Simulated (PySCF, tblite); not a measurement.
# C₅H₇BrCl₂Ge: geometry, infrared bands and NMR shifts

Aim: predict the infrared bands and NMR shifts of C₅H₇BrCl₂Ge (`C=[C]([GeH3])C(=C)C(Cl)(Cl)Br`).

Computed with tblite 0.8.0 and PySCF 2.14.0, with density-fitted response routines of our own, on a single molecule in the gas phase. Atoms are numbered from 0 throughout.

**1. Starting geometry**

16 atoms, charge 0, multiplicity 1; geometry from: force field or distance geometry start.

Bonds of the start (Å): C0–C1 1.34, C1–Ge2 1.91, C1–C3 1.46, C3–C4 1.31, C3–C5 1.48, C5–Cl6 1.80, C5–Cl7 1.79, C5–Br8 1.92, C0–H9 1.07, C0–H10 1.09, Ge2–H11 1.54, Ge2–H12 1.53, Ge2–H13 1.57, C4–H14 1.10, C4–H15 1.08.

**2. Relaxing the molecule with GFN2-xTB**

What the job is given:

```
{"job": {"kind": "relax", "xc": "GFN2-xTB", "basis": "xTB"}, "charge": 0, "multiplicity": 1}
C     -0.547700    -1.310600     1.158900
C     -0.535800    -0.300900     0.277500
Ge    -2.233000     0.380800    -0.262500
C      0.712200     0.262400    -0.242800
C      0.666600     1.253300    -1.095600
C      2.049700    -0.237300     0.153800
Cl     3.305000     0.724800    -0.715200
Cl     2.159700    -1.952200    -0.354300
Br     2.408600    -0.211800     2.035800
H      0.320200    -1.785000     1.554200
H     -1.513000    -1.686600     1.512300
H     -2.700800     1.327200     0.858000
H     -2.202900     1.017700    -1.652900
H     -3.189100    -0.858200    -0.295100
H     -0.273700     1.695700    -1.451000
H      1.566400     1.689600    -1.492400
```

Run with:

```console
$ OMP_NUM_THREADS=1 python probes_run.py task.json out
```

One launch serves the whole session: the jobs run in the order shown.

What it wrote:

```text
step      E/eV     max force
  0    -796.96538    2.339
  1    -797.09209    1.631
  2    -797.18050    0.922
  3    -797.24949    0.625
  4    -797.28951    0.675
  5    -797.31933    0.381
  6    -797.33350    0.459
  7    -797.34411    0.288
  8    -797.35167    0.244
  9    -797.35647    0.163
 10    -797.36115    0.190
 11    -797.36556    0.175
 12    -797.36868    0.143
 13    -797.37063    0.094
 14    -797.37212    0.117
 15    -797.37373    0.108
 16    -797.37575    0.130
 17    -797.37819    0.140
 18    -797.38090    0.136
 19    -797.38375    0.146
 20    -797.38664    0.162
 21    -797.38928    0.145
 22    -797.39129    0.117
 23    -797.39267    0.080
 24    -797.39373    0.078
 25    -797.39484    0.086
 26    -797.39626    0.103
 27    -797.39798    0.119
 28    -797.39987    0.105
 29    -797.40182    0.118
 30    -797.40385    0.114
 31    -797.40600    0.129
 32    -797.40812    0.130
 33    -797.40995    0.098
 34    -797.41161    0.092
 35    -797.41347    0.118
 36    -797.41565    0.155
 37    -797.41794    0.145
 38    -797.42022    0.142
 39    -797.42284    0.154
 40    -797.42645    0.169
 41    -797.43098    0.229
 42    -797.43502    0.194
 43    -797.43737    0.112
 44    -797.43835    0.078
 45    -797.43939    0.098
 46    -797.44034    0.079
 47    -797.44248    0.100
 48    -797.44332    0.099
 49    -797.44454    0.080
 50    -797.44522    0.077
 51    -797.44599    0.074
 52    -797.44686    0.089
 53    -797.44794    0.081
 54    -797.44895    0.061
 55    -797.44981    0.058
 56    -797.45061    0.083
 57    -797.45154    0.086
 58    -797.45258    0.080
 59    -797.45352    0.069
 60    -797.45431    0.069
 61    -797.45506    0.091
 62    -797.45584    0.095
 63    -797.45662    0.076
 64    -797.45729    0.050
 65    -797.45763    0.033
 66    -797.45781    0.028
 67    -797.45795    0.026
 68    -797.45810    0.034
 69    -797.45827    0.037
 70    -797.45842    0.026
 71    -797.45852    0.022
 72    -797.45859    0.018
 73    -797.45866    0.022
 74    -797.45874    0.021
 75    -797.45882    0.017
 76    -797.45888    0.017
 77    -797.45893    0.019
 78    -797.45899    0.022
 79    -797.45905    0.022
 80    -797.45910    0.014
 81    -797.45913    0.013
 82    -797.45915    0.013
 83    -797.45917    0.012
 84    -797.45920    0.018
 85    -797.45926    0.024
 86    -797.45934    0.026
 87    -797.45945    0.025
 88    -797.45958    0.031
 89    -797.45975    0.031
 90    -797.45997    0.046
 91    -797.46027    0.065
 92    -797.46062    0.068
 93    -797.46095    0.047
 94    -797.46127    0.044
 95    -797.46163    0.049
 96    -797.46217    0.082
 97    -797.46298    0.108
 98    -797.46405    0.096
 99    -797.46525    0.096
100    -797.46663    0.109
101    -797.46841    0.136
102    -797.46801    0.266
103    -797.47249    0.206
104    -797.47455    0.082
105    -797.47671    0.071
106    -797.47884    0.189
107    -797.48031    0.123
108    -797.48113    0.065
109    -797.48309    0.097
110    -797.48359    0.075
111    -797.48419    0.058
112    -797.48478    0.044
113    -797.48510    0.053
114    -797.48550    0.056
115    -797.48593    0.042
116    -797.48633    0.049
117    -797.48669    0.045
118    -797.48693    0.037
119    -797.48708    0.022
120    -797.48719    0.021
121    -797.48726    0.026
122    -797.48732    0.018
123    -797.48736    0.020
124    -797.48740    0.016
125    -797.48744    0.013
126    -797.48747    0.014
127    -797.48751    0.016
128    -797.48756    0.018
129    -797.48760    0.017
130    -797.48764    0.012
131    -797.48767    0.014
132    -797.48771    0.014
133    -797.48774    0.013
134    -797.48778    0.012
135    -797.48783    0.012
136    -797.48788    0.015
137    -797.48797    0.026
138    -797.48805    0.065
139    -797.48820    0.065
140    -797.48880    0.062
141    -797.48529    0.244
142    -797.48963    0.062
143    -797.49017    0.074
144    -797.49175    0.200
145    -797.49420    0.095
146    -797.49917    0.162
147    -797.50074    0.405
148    -797.50922    0.203
149    -797.51491    0.148
150    -797.51153    0.189
151    -797.52016    0.109
152    -797.52207    0.139
153    -797.52457    0.123
154    -797.52565    0.227
155    -797.52759    0.145
156    -797.52922    0.141
157    -797.53143    0.122
158    -797.53369    0.100
159    -797.53538    0.085
160    -797.53659    0.088
161    -797.53804    0.093
162    -797.53945    0.093
163    -797.54086    0.117
164    -797.54232    0.121
165    -797.54388    0.086
166    -797.54546    0.062
167    -797.54715    0.074
168    -797.54883    0.106
169    -797.55053    0.123
170    -797.55210    0.084
171    -797.55353    0.076
172    -797.55468    0.114
173    -797.55584    0.210
174    -797.55845    0.160
175    -797.56335    0.185
176    -797.56762    0.182
177    -797.57077    0.406
178    -797.58487    0.269
179    -797.59128    0.218
180    -797.59711    0.277
181    -797.60139    0.273
182    -797.60722    0.118
183    -797.60955    0.171
184    -797.61313    0.207
185    -797.61799    0.194
186    -797.62146    0.180
187    -797.62444    0.137
188    -797.62692    0.094
189    -797.62785    0.120
190    -797.62979    0.095
191    -797.63073    0.068
192    -797.63163    0.082
193    -797.63244    0.084
194    -797.63377    0.070
195    -797.63462    0.072
196    -797.63544    0.067
197    -797.63613    0.087
198    -797.63723    0.091
199    -797.63850    0.093
200    -797.63969    0.111
201    -797.64072    0.111
202    -797.64155    0.111
203    -797.64265    0.087
204    -797.64368    0.099
205    -797.64497    0.102
206    -797.64643    0.097
207    -797.64278    0.310
208    -797.64792    0.040
209    -797.64884    0.085
210    -797.64912    0.383
211    -797.65130    0.099
212    -797.65307    0.104
213    -797.65454    0.317
214    -797.65682    0.114
215    -797.65865    0.140
216    -797.65982    0.351
217    -797.66413    0.161
218    -797.66677    0.152
219    -797.66969    0.237
220    -797.67369    0.146
221    -797.67593    0.104
222    -797.67722    0.148
223    -797.67999    0.106
224    -797.68150    0.102
225    -797.68373    0.098
226    -797.68441    0.095
227    -797.68504    0.076
228    -797.68582    0.092
229    -797.68624    0.052
230    -797.68659    0.034
231    -797.68688    0.039
232    -797.68699    0.027
233    -797.68707    0.022
234    -797.68712    0.017
235    -797.68717    0.017
236    -797.68721    0.015
237    -797.68725    0.017
238    -797.68730    0.020
239    -797.68736    0.019
240    -797.68743    0.022
241    -797.68751    0.024
242    -797.68759    0.024
243    -797.68766    0.017
244    -797.68771    0.015
245    -797.68775    0.015
246    -797.68778    0.011
247    -797.68781    0.013
248    -797.68783    0.012
249    -797.68785    0.011
250    -797.68787    0.010
251    -797.68789    0.010
252    -797.68790    0.009
```

Step by step: (not every step is listed)

```
step  energy from step 0 (eV)  largest force (eV/Å)
   0                   0.0000                2.3389
   1                  -0.1267                1.6308
   2                  -0.2151                0.9223
   3                  -0.2841                0.6253
   4                  -0.3241                0.6749
   5                  -0.3540                0.3807
   6                  -0.3681                0.4589
   7                  -0.3787                0.2882
   8                  -0.3863                0.2442
  31                  -0.4406                0.1287
  54                  -0.4836                0.0611
  77                  -0.4936                0.0192
 100                  -0.5013                0.1093
 123                  -0.5220                0.0195
 146                  -0.5338                0.1618
 169                  -0.5851                0.1227
 192                  -0.6662                0.0819
 215                  -0.6933                0.1395
 238                  -0.7219                0.0201
 247                  -0.7224                0.0132
 248                  -0.7224                0.0121
 249                  -0.7225                0.0110
 250                  -0.7225                0.0104
 251                  -0.7225                0.0099
 252                  -0.7225                0.0088
```

Distances of close pairs at the start and the end, largest changes first:

```
   bond  before (Å)  after (Å)  change (Å)
Ge2–H13       1.565      1.491      -0.074
 C5–Br8       1.916      1.979      +0.063
 C1–Ge2       1.907      1.969      +0.062
Ge2–H11       1.539      1.499      -0.040
Ge2–H12       1.530      1.495      -0.035
 C5–Cl6       1.805      1.770      -0.035
 C4–H14       1.098      1.075      -0.023
  C3–C4       1.308      1.328      +0.020
```

The end geometry stands in the next job.

**3. Vibrational analysis with GFN2-xTB**

What the job is given:

```
{"job": {"kind": "ir", "xc": "GFN2-xTB", "basis": "xTB"}, "charge": 0, "multiplicity": 1}
C     -0.823937     0.541164     1.715712
C     -0.514865     0.119465     0.493901
Ge    -1.834854    -0.943915    -0.507576
C      0.782054     0.478057    -0.093310
C      1.250235     1.721071    -0.078396
C      1.514755    -0.645513    -0.750547
Cl     3.197001    -0.280801    -1.162963
Cl     0.662593    -1.087850    -2.241418
Br     1.527738    -2.218344     0.451216
H     -0.135270     1.111593     2.320624
H     -1.778040     0.306714     2.159045
H     -3.071096    -0.893969     0.339453
H     -2.169034    -0.321098    -1.824412
H     -1.484649    -2.382021    -0.690161
H      0.673744     2.510867     0.369109
H      2.196028     1.993525    -0.511688
```

What it wrote:

```text
mode    cm-1     km/mol
  1      45.1      0.28
  2      62.7      0.51
  3      96.8      1.58
  4     138.0      2.91
  5     150.6      1.24
  6     197.1      3.09
  7     207.9      3.01
  8     230.4      3.91
  9     266.5      1.91
 10     296.5      5.85
 11     303.3      0.91
 12     326.0      3.46
 13     396.3      1.40
 14     415.2     10.75
 15     480.2     31.24
 16     553.3     27.72
 17     577.4     85.61
 18     609.2     45.18
 19     653.5      0.55
 20     700.8     18.18
 21     737.8     19.56
 22     753.7      2.45
 23     782.5    280.30
 24     860.4    160.89
 25     890.8     30.33
 26     894.9     19.02
 27     898.5     59.91
 28     914.5     15.91
 29     953.3     17.40
 30    1103.1      4.22
 31    1219.6      2.97
 32    1382.5      9.87
 33    1404.5     12.11
 34    1644.6      2.42
 35    1667.2      0.69
 36    1983.9    110.99
 37    2057.8    440.31
 38    2083.9    374.25
 39    3071.2     14.68
 40    3103.5     18.77
 41    3122.6      1.36
 42    3152.1     13.79
```

Which atoms move in the most intense modes:

```
cm⁻¹  km/mol                         atoms
 577    85.6  H11 43 %, H13 24 %, H12 15 %
 609    45.2    C1 24 %, C5 12 %, H13 11 %
 782   280.3  H13 36 %, H12 35 %, H11 23 %
 860   160.9  H12 44 %, H13 31 %, H11 22 %
 898    59.9   H14 35 %, H15 30 %, C4 19 %
1984   111.0  H11 47 %, H12 32 %, H13 20 %
2058   440.3            H11 50 %, H12 40 %
2084   374.2            H13 70 %, H12 27 %
```

**4. Shielding tensors: PBE0/pcSseg-1**

Same as in step 3 but for these lines:

```diff
@@ -1,2 +1,2 @@
-{"job": {"kind": "ir", "xc": "GFN2-xTB", "basis": "xTB"}, "charge": 0, "multiplicity": 1}
+{"job": {"kind": "nmr", "xc": "PBE0", "basis": "pcSseg-1"}, "charge": 0, "multiplicity": 1}
 C     -0.823937     0.541164     1.715712
```

With the program's defaults for keys left out, this is: GIAO PBE0/pcSseg-1 NMR shielding, non-relativistic, gas phase.

What it wrote:

```text
coarse grid: 70584 points
cycle   1  E = -5764.4281951303  dE = -6.108e-01  |g| = 1.223e+00  |ddm| = 4.271e+00
cycle   2  E = -5764.1845252297  dE =  2.437e-01  |g| = 1.481e+00  |ddm| = 1.922e+00
cycle   3  E = -5764.5171045099  dE = -3.326e-01  |g| = 4.584e-01  |ddm| = 1.810e+00
cycle   4  E = -5764.5627564680  dE = -4.565e-02  |g| = 1.542e-01  |ddm| = 6.623e-01
cycle   5  E = -5764.5673529511  dE = -4.596e-03  |g| = 4.094e-02  |ddm| = 1.777e-01
cycle   6  E = -5764.5677062891  dE = -3.533e-04  |g| = 1.255e-02  |ddm| = 4.474e-02
cycle   7  E = -5764.5677398208  dE = -3.353e-05  |g| = 2.279e-03  |ddm| = 1.398e-02
cycle   8  E = -5764.5677409634  dE = -1.143e-06  |g| = 5.249e-04  |ddm| = 3.066e-03
final grid: 143248 points
cycle   9  E = -5764.5677611875  dE = -4.889e-09  |g| = 7.074e-04  |ddm| = 3.102e-03
cycle  10  E = -5764.5677610289  dE =  1.585e-07  |g| = 1.054e-03  |ddm| = 1.759e-03
cycle  11  E = -5764.5677613128  dE = -2.838e-07  |g| = 9.711e-05  |ddm| = 1.010e-03
cycle  12  E = -5764.5677613149  dE = -2.186e-09  |g| = 1.457e-05  |ddm| = 1.252e-04
cycle  13  E = -5764.5677613150  dE = -2.547e-11  |g| = 9.594e-06  |ddm| = 2.535e-05
converged SCF energy = -5764.5677613150

GIAO shielding tensors (ppm)
atom      isotropic    diamagn.    paramagn.     s11        s22        s33       span
  0 C       47.161     250.651    -203.491    -62.569     57.089    146.962    209.531
  1 C       33.710     258.928    -225.218    -75.771     18.192    158.708    234.479
  2 Ge    1524.123    2751.862   -1227.739   1400.966   1523.057   1648.344    247.378
  3 C       22.980     256.423    -233.442    -88.940     31.484    126.396    215.335
  4 C       65.354     248.865    -183.511    -19.103     57.589    157.577    176.680
  5 C       63.758     237.098    -173.339     46.528     60.503     84.244     37.716
  6 Cl     489.761    1145.408    -655.647    150.654    400.916    917.713    767.059
  7 Cl     437.951    1145.614    -707.663    138.614    331.838    843.400    704.785
  8 Br    1269.027    3120.554   -1851.526    377.941    705.773   2723.368   2345.427
  9 H       25.149      30.580      -5.432     21.180     24.514     29.753      8.573
 10 H       25.715      29.879      -4.164     22.272     23.540     31.333      9.061
 11 H       27.902      28.286      -0.384     20.785     22.828     40.093     19.308
 12 H       27.372      27.451      -0.079     20.087     24.132     37.897     17.810
 13 H       26.908      27.412      -0.505     19.172     25.228     36.322     17.150
 14 H       26.069      30.432      -4.363     23.763     24.048     30.396      6.633
 15 H       25.708      29.382      -3.674     22.108     23.940     31.075      8.967
```

Wall time 3.9 min (1 thread of Intel Xeon at 2.50GHz, shared host); peak memory 1.2 GiB.

Shifts follow as δ = σ(reference) − σ, with reference shieldings (ppm) from runs at the same level and on the same kind of geometry: ¹H TMS 31.72, ¹³C TMS 186.9, ⁷³Ge GeMe4 1331, ³⁵Cl HCl 950, ⁷⁹Br HBr 2622. The references are single molecules in the gas phase. Atoms listed in one row are averaged.

```
        atoms                                                 environment  σ (ppm)  δ (ppm)
           C3                             fully substituted alkene carbon     23.0    163.9
           C1                             fully substituted alkene carbon     33.7    153.2
           C0                                        terminal =CH2 carbon     47.2    139.8
           C5  allylic fully substituted sp3 carbon bonded to Br and 2 Cl     63.8    123.2
           C4                                        terminal =CH2 carbon     65.4    121.6
           H9                          hydrogen on a terminal =CH2 carbon    25.15     6.57
          H15                          hydrogen on a terminal =CH2 carbon    25.71     6.01
          H10                          hydrogen on a terminal =CH2 carbon    25.72     6.00
          H14                          hydrogen on a terminal =CH2 carbon    26.07     5.65
H11, H12, H13                         hydrogen on a germanium bonded to C    27.39     4.32
          Ge2                                  germanium bonded to C, 3 H     1524     -193
     Cl6, Cl7                                        chlorine bonded to C      464      486
          Br8                                         bromine bonded to C     1269     1353
```

The run also stored atomic charges by several schemes (e):

```
   atoms  Mulliken    IAO  Hirshfeld  ESP fit
      C0     -0.04  -0.28      -0.08    -0.31
      C1     -0.50  -0.23      -0.09    -0.24
     Ge2      0.37   0.47       0.25     0.31
      C3     -0.09  -0.01      -0.03     0.55
      C4      0.02  -0.29      -0.09    -0.40
      C5     -0.41  -0.02       0.08    -0.86
Cl6, Cl7      0.06  -0.01       0.00     0.16
     Br8      0.05   0.00      -0.01     0.16
```

Mayer bond orders: C0–C1 1.97, C1–Ge2 0.79, C1–C3 0.99, C3–C4 1.98, C3–C5 0.80, C5–Cl6 1.07, C5–Cl7 1.06, C5–Br8 1.03.

The fields below are evaluated on a grid from the run's orbitals.

Frontier orbitals at PBE0/pcSseg-1, with the share of their density that lies nearest to each atom:

```
orbital  energy (eV)                                   lies on
   HOMO        -7.60  C0, C4 about 22 % each; C1 19 %; C3 12 %
   LUMO        -1.55                 Br8 41 %; C5 27 %; C4 9 %
```

ELF in a plane through or near 6 of the atoms.

Ten even steps from ' ' (0.00) to '@' (1.00):
```
                                                        
                                                        
                                                        
                        ++%%%%==                        
                      ..@@@@@@%%--++@@@@++              
                      ..%%@@@@@@**@@@@@@@@              
              ..::--..  ::%%%%==::@@@@@@##              
              ..==**==..  ::++--::##%%**..              
                --**##++--==**%%##--      ==##==        
        ......    ::++++++**++****==....++@@@@##::      
      ..==****==  ..++**--::--++**==::::==##%%**..      
      ::##@@%%##**++==**==      ::----==::::::..        
      ::****--::####::--**::    ..##@@@@%%--            
      ::**##..::##++++**--..    ..@@@@@@@@##..          
      ..++%%@@%%**........        %%@@@@@@%%..          
        --**####--    ........    ::@@@@@@++            
          ::--::      ..::....      ..::..              
                        ..                              
                                                        
                                                        
```
The map spans 11.6 Å across and 10.1 Å up, centred on the molecule. Atoms in the plane (x, y in Å): C0 (0.8, 1.7), C5 (-1.3, -1.2), Cl6 (-3.0, -1.5), H9 (0.1, 2.4), H10 (1.9, 2.0), H13 (2.1, -1.9).

log10 of the density (e/Å³) in the same plane.

Ten even steps from '0' (-4.0) to '9' (1.3):
```
0000000000000000000000000000
0000000000000111000000000000
0000000000012222211100000000
0000000001123444433321000000
0000000122345666655432100000
0000001233345777777643100000
0000012344445679977653210000
0000123445555678876543321000
0001233455666677765444432100
0012344455666677665555443100
0123455556676666665555443100
0134577777776555566655432100
0235679977877655566664332100
0134678877776655567765321000
0124567765566554456654321000
0023455554555554445543210000
0002334433444443323322100000
0000112222333332111110000000
0000000001122211000000000000
0000000000000000000000000000
```
The map spans 11.6 Å across and 10.1 Å up, centred on the molecule. Atoms in the plane (x, y in Å): C0 (0.8, 1.7), C5 (-1.3, -1.2), Cl6 (-3.0, -1.5), H9 (0.1, 2.4), H10 (1.9, 2.0), H13 (2.1, -1.9).

On the surface of density 0.002 e/bohr³ the electrostatic potential runs from -0.48 V near Br8 to 1.01 V near H14.

**5. Summary of results**

| quantity | value |
| --- | --- |
| strongest single infrared mode (GFN2-xTB) | 2058 cm⁻¹, 440 km/mol |
| zero-point energy (GFN2-xTB) | 59.2 kcal/mol |
| ¹³C shifts against TMS (PBE0/pcSseg-1) | 163.9, 153.2, 139.8, 123.2, 121.6 ppm |
| ¹H shifts against TMS (PBE0/pcSseg-1, means over atoms taken as alike) | 6.57, 6.01, 6.00, 5.65, 4.32 ppm |
| ⁷³Ge shifts against GeMe4 (PBE0/pcSseg-1) | -193 ppm |
| ³⁵Cl shifts against HCl (PBE0/pcSseg-1, means over atoms taken as alike) | 486 ppm |
| ⁷⁹Br shifts against HBr (PBE0/pcSseg-1) | 1353 ppm |
| surface potential, least and greatest | -0.48 V and 1.01 V |

Over 252 steps the energy fell by 0.723 eV; of the close pairs, Ge2–H13 changed most, 1.565 to 1.491 Å. All 42 modes are real, so the xTB geometry is a minimum. The strongest single mode, at 2058 cm⁻¹, moves mainly H11 and H12. GFN2-xTB is a fitted tight-binding method: band positions and strengths are rough. Its intensities can rank the bands wrongly. C5 stands next to heavy halogen, whose spin-orbit shielding this run leaves out, so the computed shift lies too far downfield, most of all for carbon beside Br or I. At PBE0/pcSseg-1: Shielding is most anisotropic at Br8 (span 2345 ppm, paramagnetic term -1852 ppm). By nearest atom (PBE0/pcSseg-1), the HOMO sits on C0, C4 about 22 % each; C1 19 % and the LUMO on Br8 41 %; C5 27 %. Spin-orbit coupling is left out, which matters for shieldings and couplings at and beside the heavy atoms.
